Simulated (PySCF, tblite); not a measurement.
# C2H4AlBr: changes of charge

Aim: compute the changes of charge of C2H4AlBr (`C=[CH][AlH][Br]`).

Programs: tblite 0.8.0 and PySCF 2.14.0, with routines of our own; each step states its level. All values are computed. Atoms count from 0.

## (1) The starting structure

8 atoms, charge 0, multiplicity 1; geometry from: start built from the parent or by distance geometry.

## (2) Optimising the geometry with GFN2-xTB

What the job is given:

```
{"job": {"kind": "relax", "xc": "GFN2-xTB", "basis": "xTB"}, "charge": 0, "multiplicity": 1}
C     -1.394200     0.085000     0.227600
C     -0.400000    -0.626600    -0.244200
Al     1.480800     0.038800    -0.177600
Br     1.916200     2.221600     0.670100
H     -1.256400     1.080900     0.652200
H     -2.429300    -0.311000     0.189400
H     -0.567100    -1.620700    -0.636200
H      2.668100    -0.849200    -0.730500
```

On the command line:

```console
$ OMP_NUM_THREADS=1 python redox_run.py task.json out
```

One launch serves the whole session: the jobs run in the order shown.

The program printed:

```text
step      E/eV     max force
  0    -312.45409    1.791
  1    -312.52579    1.389
  2    -312.57941    0.860
  3    -312.60905    0.558
  4    -312.61594    0.392
  5    -312.62516    0.184
  6    -312.62650    0.133
  7    -312.62953    0.179
  8    -312.63075    0.153
  9    -312.63200    0.094
 10    -312.63285    0.097
 11    -312.63417    0.135
 12    -312.63552    0.138
 13    -312.63646    0.081
 14    -312.63678    0.045
 15    -312.63686    0.026
 16    -312.63691    0.027
 17    -312.63696    0.023
 18    -312.63701    0.022
 19    -312.63706    0.021
 20    -312.63708    0.020
 21    -312.63710    0.019
 22    -312.63712    0.014
 23    -312.63715    0.018
 24    -312.63717    0.018
 25    -312.63720    0.017
 26    -312.63723    0.018
 27    -312.63726    0.025
 28    -312.63732    0.033
 29    -312.63737    0.030
 30    -312.63741    0.017
 31    -312.63743    0.012
 32    -312.63745    0.016
 33    -312.63747    0.022
 34    -312.63751    0.024
 35    -312.63755    0.021
 36    -312.63758    0.021
 37    -312.63760    0.017
 38    -312.63761    0.011
 39    -312.63762    0.007
```

Along the way: (not every step is listed)

```csv
step,energy from step 0 (eV),largest force (eV/Å)
0,0.0000,1.7908
1,-0.0717,1.3889
2,-0.1253,0.8603
3,-0.1550,0.5580
4,-0.1619,0.3915
5,-0.1711,0.1839
6,-0.1724,0.1334
7,-0.1754,0.1785
8,-0.1767,0.1528
10,-0.1788,0.0975
12,-0.1814,0.1379
14,-0.1827,0.0450
16,-0.1828,0.0272
18,-0.1829,0.0219
20,-0.1830,0.0203
22,-0.1830,0.0145
24,-0.1831,0.0176
26,-0.1831,0.0177
28,-0.1832,0.0331
30,-0.1833,0.0170
32,-0.1834,0.0163
34,-0.1834,0.0236
35,-0.1835,0.0212
36,-0.1835,0.0214
37,-0.1835,0.0169
38,-0.1835,0.0107
39,-0.1835,0.0068
```

Distances of close pairs at the start and the end, largest changes first:

```
   bond  before (Å)  after (Å)  change (Å)
Al2–Br3       2.382      2.253      -0.128
 Al2–H7       1.582      1.536      -0.046
  C0–H5       1.109      1.082      -0.026
  C0–C1       1.310      1.336      +0.026
 C1–Al2       1.996      1.972      -0.024
  C1–H6       1.082      1.091      +0.009
  C0–H4       1.091      1.084      -0.007
```

The final coordinates are the input of the step that follows.

## (3) Vibrational analysis with GFN2-xTB

What the job is given:

```
{"job": {"kind": "ir", "xc": "GFN2-xTB", "basis": "xTB"}, "charge": 0, "multiplicity": 1}
C     -1.390215     0.075838     0.218486
C     -0.379741    -0.664862    -0.245471
Al     1.454652     0.056373    -0.182772
Br     1.913792     2.105105     0.635708
H     -1.225569     1.066891     0.626836
H     -2.421290    -0.253830     0.218843
H     -0.620593    -1.652001    -0.642202
H      2.687079    -0.714689    -0.678558
```

The program printed:

```text
mode    cm-1     km/mol
  1      76.6      3.62
  2     102.7      0.41
  3     247.3     20.84
  4     316.6      1.40
  5     428.2     12.43
  6     504.0    105.68
  7     561.8     88.72
  8     677.6    360.00
  9     929.5     10.35
 10     961.8     13.16
 11    1034.4     12.12
 12    1231.3     12.62
 13    1403.5      8.79
 14    1603.3      4.55
 15    1835.1    321.70
 16    2944.1     38.58
 17    3017.4     22.80
 18    3044.6     65.63
ZPE 125.129  H(298)-E 143.861  G(298)-E 43.868 kJ/mol  S 335.38 J/(mol K)
```

Which atoms move in the most intense modes:

```
cm⁻¹  km/mol                                atoms
 247    20.8  C1 32 %, Al2 25 %, C0 19 %, H4 10 %
 504   105.7           H7 51 %, Al2 16 %, C1 14 %
 562    88.7                     H7 67 %, C1 13 %
 678   360.0           Al2 40 %, H7 27 %, C1 21 %
1835   321.7                              H7 96 %
2944    38.6                              H6 92 %
3017    22.8                              H4 88 %
3045    65.6                              H5 87 %
```

## (4) Optimising the geometry at PBE0-D3(BJ)/ma-def2-SVP

Settings changed since step 3:

```diff
@@ -1,2 +1,2 @@
-{"job": {"kind": "ir", "xc": "GFN2-xTB", "basis": "xTB"}, "charge": 0, "multiplicity": 1}
+{"job": {"xc": "PBE0", "basis": "ma-def2-SVP", "d3": "d3bj", "grid": 1, "kind": "geom"}, "charge": 0, "multiplicity": 1}
 C     -1.390215     0.075838     0.218486
```

The program printed:

```text
step   0  E = -2894.29168147  max force = 0.015709
step   1  E = -2894.29337950  max force = 0.007660
step   2  E = -2894.29344925  max force = 0.003448
step   3  E = -2894.29395953  max force = 0.000935
step   4  E = -2894.29397432  max force = 0.000503
step   5  E = -2894.29374667  max force = 0.006994
step   6  E = -2894.29400214  max force = 0.002994
step   7  E = -2894.29404847  max force = 0.001361
step   8  E = -2894.29395938  max force = 0.001085
step   9  E = -2894.29402394  max force = 0.000693
step  10  E = -2894.29404952  max force = 0.000324
optimisation converged
```

It took 1.7 min on 1 thread of AMD EPYC, shared host; peak memory 0.44 GiB.

The steps of the relaxation: (the energy doesn't fall at every step)

| step | energy from step 0 (eV) | largest force component (eV/Å) |
| --- | --- | --- |
| 0 | 0.0000 | 0.8078 |
| 1 | -0.0462 | 0.3939 |
| 2 | -0.0481 | 0.1773 |
| 3 | -0.0620 | 0.0481 |
| 4 | -0.0624 | 0.0259 |
| 5 | -0.0562 | 0.3596 |
| 6 | -0.0631 | 0.1540 |
| 7 | -0.0644 | 0.0700 |
| 8 | -0.0620 | 0.0558 |
| 9 | -0.0637 | 0.0356 |
| 10 | -0.0644 | 0.0167 |

Distances of close pairs at the start and the end, largest changes first:

| bond | before (Å) | after (Å) | change (Å) |
| --- | --- | --- | --- |
| Al2–H7 | 1.536 | 1.578 | +0.042 |
| C1–Al2 | 1.972 | 1.936 | -0.036 |
| Al2–Br3 | 2.253 | 2.271 | +0.017 |
| C0–H5 | 1.082 | 1.097 | +0.015 |
| C0–H4 | 1.084 | 1.097 | +0.013 |
| C1–H6 | 1.091 | 1.100 | +0.009 |
| C0–C1 | 1.336 | 1.344 | +0.008 |

The end geometry stands in the next job.

```
                         at the end point                value
  point group (found at 0.08 Å tolerance)                   Cs
rotational constants (GHz, main isotopes)  7.543, 1.767, 1.432
                        dipole moment (D)                 2.00
```

## (5) Harmonic vibrations (C₂H₄AlBr): PBE0-D3(BJ)/ma-def2-SVP

What the job is given:

```
{"job": {"xc": "PBE0", "basis": "ma-def2-SVP", "d3": "d3bj", "grid": 2, "kind": "hessian"}, "charge": 0, "multiplicity": 1}
C     -1.311234     0.333968     0.365098
C     -0.470388    -0.582796    -0.144261
Al     1.422267    -0.237408    -0.360628
Br     2.128591     1.825565     0.273073
H     -0.965635     1.327015     0.678581
H     -2.383877     0.141938     0.494942
H     -0.904010    -1.551373    -0.432892
H      2.505723    -1.239074    -0.921149
```

The program printed:

```text
coarse grid: 33936 points
cycle   1  E = -2894.2626256359  dE = -9.461e-01  |g| = 3.223e-01  |ddm| = 3.112e+00
cycle   2  E = -2894.2582416309  dE =  4.384e-03  |g| = 3.427e-01  |ddm| = 9.353e-01
cycle   3  E = -2894.2935657474  dE = -3.532e-02  |g| = 4.425e-02  |ddm| = 4.674e-01
cycle   4  E = -2894.2938955666  dE = -3.298e-04  |g| = 2.288e-02  |ddm| = 7.168e-02
cycle   5  E = -2894.2940403242  dE = -1.448e-04  |g| = 6.079e-03  |ddm| = 3.140e-02
cycle   6  E = -2894.2940490914  dE = -8.767e-06  |g| = 1.188e-03  |ddm| = 6.972e-03
final grid: 68872 points
cycle   7  E = -2894.2940112159  dE =  1.087e-07  |g| = 1.452e-03  |ddm| = 6.523e-03
cycle   8  E = -2894.2940109614  dE =  2.545e-07  |g| = 1.792e-03  |ddm| = 6.043e-03
cycle   9  E = -2894.2940117728  dE = -8.114e-07  |g| = 1.862e-04  |ddm| = 3.063e-03
cycle  10  E = -2894.2940117830  dE = -1.025e-08  |g| = 1.903e-05  |ddm| = 2.496e-04
cycle  11  E = -2894.2940117831  dE = -8.185e-11  |g| = 3.100e-06  |ddm| = 3.989e-05
converged SCF energy = -2894.2940117831

mode    cm-1
  1     104.9
  2     112.0
  3     312.0
  4     359.8
  5     403.9
  6     529.7
  7     596.5
  8     690.9
  9     993.7
 10    1016.8
 11    1045.4
 12    1263.8
 13    1417.7
 14    1653.6
 15    1977.8
 16    3124.3
 17    3143.1
 18    3220.9
ZPE 131.391  H(298)-E 149.463  G(298)-E 50.784 kJ/mol  S 330.97 J/(mol K)
```

Wall time 3.9 min (1 thread of AMD EPYC, shared host); peak memory 1.7 GiB.

Zero-point energy 131.39 kJ/mol (xTB gave 125.13).

## (6) Single point (C₂H₄AlBr): PBE0-D3(BJ)/ma-def2-TZVP

Geometry: PBE0-D3(BJ)/ma-def2-SVP.

Settings changed since step 5:

```diff
@@ -1,2 +1,2 @@
-{"job": {"xc": "PBE0", "basis": "ma-def2-SVP", "d3": "d3bj", "grid": 2, "kind": "hessian"}, "charge": 0, "multiplicity": 1}
+{"job": {"kind": "sp", "xc": "PBE0", "basis": "ma-def2-TZVP", "d3": "d3bj", "grid": 2}, "charge": 0, "multiplicity": 1}
 C     -1.311234     0.333968     0.365098
```

The program printed:

```text
coarse grid: 33936 points
cycle   1  E = -2894.7347247543  dE = -9.149e-01  |g| = 4.153e-01  |ddm| = 2.334e+00
cycle   2  E = -2894.7284406323  dE =  6.284e-03  |g| = 4.039e-01  |ddm| = 7.018e-01
cycle   3  E = -2894.7700215530  dE = -4.158e-02  |g| = 7.466e-02  |ddm| = 3.775e-01
cycle   4  E = -2894.7711832687  dE = -1.162e-03  |g| = 2.249e-02  |ddm| = 6.139e-02
cycle   5  E = -2894.7712854170  dE = -1.021e-04  |g| = 1.203e-02  |ddm| = 2.233e-02
cycle   6  E = -2894.7713226381  dE = -3.722e-05  |g| = 1.117e-03  |ddm| = 7.731e-03
cycle   7  E = -2894.7713229246  dE = -2.866e-07  |g| = 3.722e-04  |ddm| = 1.269e-03
final grid: 68872 points
cycle   8  E = -2894.7713177986  dE = -1.745e-08  |g| = 4.393e-04  |ddm| = 3.128e-03
cycle   9  E = -2894.7713177788  dE =  1.982e-08  |g| = 5.346e-04  |ddm| = 9.174e-04
cycle  10  E = -2894.7713178479  dE = -6.906e-08  |g| = 2.989e-05  |ddm| = 4.896e-04
cycle  11  E = -2894.7713178481  dE = -2.037e-10  |g| = 8.724e-06  |ddm| = 2.305e-05
converged SCF energy = -2894.7713178481
```

Run time: 18 s. Hardware: 1 thread of AMD EPYC, shared host; peak memory 0.66 GiB.

The fields below are evaluated on a grid from the run's orbitals.

Frontier orbitals at PBE0/ma-def2-TZVP, with the share of their density that lies nearest to each atom:

```
orbital  energy (eV)                     lies on
   HOMO        -8.16  Br3 51 %; C1 16 %; H7 16 %
   LUMO        -1.83  Al2 41 %; C0 17 %; H7 13 %
```

ELF in a plane through or near 8 of the atoms.

Ten even steps from ' ' (0.00) to '@' (1.00):
```
                                                        
                                                        
          ..::==++++++==::                              
        ::==**##########**::                            
      ..==##%%##----##%%##--      ..                    
      ..++%%%%--##**::%%##::  ==@@@@%%==                
      ..++##%%--++++--##**  ..@@@@@@@@++                
        --**####**++####==  ::@@@@@@%%==....            
          ..::++++==::........++**--**##%%@@%%::        
            ....  ==**..::**==##--@@**@@@@@@@@**        
        ==##%%**..##++----@@==##@@++%%@@@@@@@@**        
      ++@@@@@@@@--::==..##%%==--**==--**@@@@%%::        
      ##@@@@@@@@@@%%..--**##%%@@@@++      ..            
      ++@@@@@@@@@@@@::..::++@@@@@@@@::                  
      ..%%@@@@@@@@##..    ==@@@@@@@@++                  
          --++**==..      ..##@@@@##..                  
                              ....                      
                                                        
                                                        
                                                        
```
The map spans 10.6 Å across and 9.3 Å up, centred on the molecule. Atoms in the plane (x, y in Å): C0 (1.4, 0.3), C1 (0.4, -0.6), Al2 (-1.5, -0.2), Br3 (-1.9, 2.0), H4 (1.1, 1.4), H5 (2.4, 0.0), H6 (0.7, -1.7), H7 (-2.7, -1.2).

On the surface of density 0.002 e/bohr³ the electrostatic potential runs from -0.52 V near Br3 to 3.00 V near Al2.

## (7) Single point (C₂H₄AlBr+ (doublet)): PBE0-D3(BJ)/ma-def2-TZVP

Geometry: PBE0-D3(BJ)/ma-def2-SVP, that of another charge or spin state.

Settings changed since step 6:

```diff
@@ -1,2 +1,2 @@
-{"job": {"kind": "sp", "xc": "PBE0", "basis": "ma-def2-TZVP", "d3": "d3bj", "grid": 2}, "charge": 0, "multiplicity": 1}
+{"job": {"kind": "sp", "xc": "PBE0", "basis": "ma-def2-TZVP", "d3": "d3bj", "grid": 2}, "charge": 1, "multiplicity": 2}
 C     -1.311234     0.333968     0.365098
```

The program printed:

```text
final grid: 68872 points
cycle   1  E = -2894.4002066923  dE =  2.031e-08  |g| = 1.913e-04  |ddm| = 3.194e-04
cycle   2  E = -2894.4002065403  dE =  1.520e-07  |g| = 5.090e-04  |ddm| = 8.054e-04
cycle   3  E = -2894.4002067195  dE = -1.792e-07  |g| = 4.705e-05  |ddm| = 5.640e-04
cycle   4  E = -2894.4002067210  dE = -1.487e-09  |g| = 1.446e-05  |ddm| = 3.548e-05
converged SCF energy = -2894.4002067210
```

It took 2.6 min on 1 thread of AMD EPYC, shared host; peak memory 0.68 GiB.

## (8) Relaxing the molecule with GFN2-xTB

This step treats C2H4AlBr+ (doublet), labelled `[CH2][CH+][AlH][Br]` (the label fixes atoms and charge, not where charge and spin sit).

What the job is given:

```
{"job": {"kind": "relax", "xc": "GFN2-xTB", "basis": "xTB"}, "charge": 1, "multiplicity": 2}
C     -1.295000     0.327900     0.359800
C     -0.481100    -0.574100    -0.167300
Al     1.439700    -0.245000    -0.357400
Br     2.126100     1.840200     0.252500
H     -0.968900     1.323200     0.689900
H     -2.394900     0.140200     0.486200
H     -0.903600    -1.545500    -0.443900
H      2.517200    -1.230100    -0.916100
```

The program printed:

```text
step      E/eV     max force
  0    -298.67798    2.111
  1    -298.76122    0.947
  2    -298.80884    0.672
  3    -298.82186    0.503
  4    -298.83154    0.457
  5    -298.84456    0.223
  6    -298.84908    0.268
  7    -298.86050    0.311
  8    -298.86770    0.302
  9    -298.87440    0.329
 10    -298.87990    0.293
 11    -298.88644    0.273
 12    -298.89115    0.205
 13    -298.89375    0.135
 14    -298.89540    0.144
 15    -298.89676    0.119
 16    -298.89765    0.073
 17    -298.89804    0.050
 18    -298.89826    0.047
 19    -298.89852    0.059
 20    -298.89886    0.057
 21    -298.89912    0.055
 22    -298.89924    0.038
 23    -298.89930    0.026
 24    -298.89937    0.033
 25    -298.89947    0.042
 26    -298.89956    0.033
 27    -298.89962    0.024
 28    -298.89965    0.021
 29    -298.89970    0.028
 30    -298.89979    0.044
 31    -298.89992    0.047
 32    -298.90001    0.029
 33    -298.90004    0.010
 34    -298.90005    0.010
```

Along the way: (not every step is listed)

| step | energy from step 0 (eV) | largest force (eV/Å) |
| --- | --- | --- |
| 0 | 0.0000 | 2.1110 |
| 1 | -0.0832 | 0.9474 |
| 2 | -0.1309 | 0.6721 |
| 3 | -0.1439 | 0.5027 |
| 4 | -0.1536 | 0.4574 |
| 5 | -0.1666 | 0.2230 |
| 6 | -0.1711 | 0.2676 |
| 7 | -0.1825 | 0.3113 |
| 8 | -0.1897 | 0.3022 |
| 10 | -0.2019 | 0.2926 |
| 12 | -0.2132 | 0.2046 |
| 14 | -0.2174 | 0.1439 |
| 16 | -0.2197 | 0.0733 |
| 18 | -0.2203 | 0.0469 |
| 20 | -0.2209 | 0.0572 |
| 22 | -0.2213 | 0.0375 |
| 24 | -0.2214 | 0.0328 |
| 26 | -0.2216 | 0.0332 |
| 28 | -0.2217 | 0.0210 |
| 29 | -0.2217 | 0.0280 |
| 30 | -0.2218 | 0.0440 |
| 31 | -0.2219 | 0.0474 |
| 32 | -0.2220 | 0.0290 |
| 33 | -0.2221 | 0.0103 |
| 34 | -0.2221 | 0.0100 |

Close pairs (by a distance rule), those that changed most:

```csv
bond,before (Å),after (Å),change (Å)
C1–Al2,1.958,2.080,+0.122
Al2–Br3,2.278,2.234,-0.045
Al2–H7,1.563,1.529,-0.034
C0–H5,1.123,1.093,-0.030
C0–C1,1.324,1.304,-0.020
C1–H6,1.095,1.087,-0.008
C0–H4,1.098,1.091,-0.007
```

The next job starts from the end point, and lists it.

## (9) Vibrational analysis with GFN2-xTB

What the job is given:

```
{"job": {"kind": "ir", "xc": "GFN2-xTB", "basis": "xTB"}, "charge": 1, "multiplicity": 2}
C     -1.268270     0.305477     0.340406
C     -0.522184    -0.639226    -0.160889
Al     1.479127    -0.096656    -0.323317
Br     2.162902     1.937794     0.294981
H     -0.914515     1.288464     0.654368
H     -2.343263     0.177085     0.490698
H     -0.787257    -1.638990    -0.496007
H      2.233011    -1.297289    -0.896606
```

The program printed:

```text
mode    cm-1     km/mol
  1      66.8     10.14
  2     112.3      0.86
  3     196.8      7.62
  4     317.2      7.26
  5     396.3      0.64
  6     459.9     29.76
  7     480.3     77.78
  8     527.3     31.19
  9     724.9     16.17
 10     784.9      9.46
 11     947.8     95.19
 12     993.5    108.57
 13    1255.1    152.86
 14    1642.5    105.54
 15    1825.3     41.78
 16    2902.9    141.02
 17    2930.0     60.23
 18    2955.5    142.50
ZPE 116.752  H(298)-E 136.578  G(298)-E 33.062 kJ/mol  S 347.19 J/(mol K)
```

The strongest bands and the atoms that carry them (share of the mass-weighted mode):

| cm⁻¹ | km/mol | atoms |
| --- | --- | --- |
| 480 | 77.8 | H7 90 % |
| 948 | 95.2 | H4 49 %, H5 19 %, C0 17 %, H6 15 % |
| 994 | 108.6 | H6 54 %, C1 17 %, C0 13 % |
| 1255 | 152.9 | H4 54 %, H5 41 % |
| 1642 | 105.5 | C0 48 %, C1 45 % |
| 2903 | 141.0 | H5 86 % |
| 2930 | 60.2 | H4 81 % |
| 2956 | 142.5 | H6 81 % |

## (10) Geometry optimisation at PBE0-D3(BJ)/ma-def2-SVP

This step treats C2H4AlBr+ (doublet), labelled `[CH2][CH+][AlH][Br]` (the label fixes atoms and charge, not where charge and spin sit).

Settings changed since step 9:

```diff
@@ -1,2 +1,2 @@
-{"job": {"kind": "ir", "xc": "GFN2-xTB", "basis": "xTB"}, "charge": 1, "multiplicity": 2}
+{"job": {"xc": "PBE0", "basis": "ma-def2-SVP", "d3": "d3bj", "grid": 1, "kind": "geom"}, "charge": 1, "multiplicity": 2}
 C     -1.268270     0.305477     0.340406
```

The program printed:

```text
step   0  E = -2893.92751066  max force = 0.023367
step   1  E = -2893.93224014  max force = 0.006257
step   2  E = -2893.93221669  max force = 0.004413
step   3  E = -2893.93280220  max force = 0.003791
step   4  E = -2893.93295070  max force = 0.002478
step   5  E = -2893.93301671  max force = 0.000855
step   6  E = -2893.93301394  max force = 0.000644
step   7  E = -2893.93301849  max force = 0.000946
step   8  E = -2893.93305084  max force = 0.000905
step   9  E = -2893.93307795  max force = 0.000894
step  10  E = -2893.93321199  max force = 0.001787
step  11  E = -2893.93347934  max force = 0.002517
step  12  E = -2893.93405393  max force = 0.004319
step  13  E = -2893.93535667  max force = 0.008337
step  14  E = -2893.93731102  max force = 0.011341
step  15  E = -2893.93992115  max force = 0.008391
step  16  E = -2893.94074808  max force = 0.005709
step  17  E = -2893.94129163  max force = 0.001744
step  18  E = -2893.94150983  max force = 0.000848
step  19  E = -2893.94197150  max force = 0.002215
step  20  E = -2893.94255837  max force = 0.002646
step  21  E = -2893.94280624  max force = 0.001218
step  22  E = -2893.94312587  max force = 0.004224
step  23  E = -2893.94334530  max force = 0.003974
step  24  E = -2893.94366748  max force = 0.002395
step  25  E = -2893.94406251  max force = 0.003502
step  26  E = -2893.94423763  max force = 0.004050
step  27  E = -2893.94436258  max force = 0.002491
step  28  E = -2893.94447220  max force = 0.002670
step  29  E = -2893.94450971  max force = 0.000999
step  30  E = -2893.94453288  max force = 0.000371
step  31  E = -2893.94453712  max force = 0.000243
optimisation converged
```

It took 6.8 min on 1 thread of AMD EPYC, shared host; peak memory 0.48 GiB.

Step by step:

```
step  energy from step 0 (eV)  largest force component (eV/Å)
   0                   0.0000                          1.2016
   1                  -0.1287                          0.3217
   2                  -0.1281                          0.2269
   3                  -0.1440                          0.1949
   4                  -0.1480                          0.1274
   5                  -0.1498                          0.0440
   6                  -0.1498                          0.0331
   7                  -0.1499                          0.0486
   8                  -0.1508                          0.0465
   9                  -0.1515                          0.0460
  10                  -0.1551                          0.0919
  11                  -0.1624                          0.1294
  12                  -0.1781                          0.2221
  13                  -0.2135                          0.4287
  14                  -0.2667                          0.5832
  15                  -0.3377                          0.4315
  16                  -0.3602                          0.2936
  17                  -0.3750                          0.0897
  18                  -0.3809                          0.0436
  19                  -0.3935                          0.1139
  20                  -0.4095                          0.1361
  21                  -0.4162                          0.0626
  22                  -0.4249                          0.2172
  23                  -0.4309                          0.2044
  24                  -0.4396                          0.1232
  25                  -0.4504                          0.1801
  26                  -0.4552                          0.2083
  27                  -0.4586                          0.1281
  28                  -0.4615                          0.1373
  29                  -0.4626                          0.0514
  30                  -0.4632                          0.0191
  31                  -0.4633                          0.0125
```

Close pairs (by a distance rule), those that changed most:

```
   bond  before (Å)  after (Å)  change (Å)
 C1–Al2       2.080      2.034      -0.046
  C0–C1       1.304      1.348      +0.044
 Al2–H7       1.529      1.556      +0.027
  C1–H6       1.087      1.105      +0.018
  C0–H5       1.093      1.103      +0.010
  C0–H4       1.091      1.098      +0.008
Al2–Br3       2.234      2.231      -0.002
```

The next job starts from the end point, and lists it.

```
                         at the end point                value
  point group (found at 0.08 Å tolerance)                   C1
rotational constants (GHz, main isotopes)  6.376, 1.970, 1.585
                                     ⟨S²⟩                0.758
```

(Part 1 of 3 ends here.)
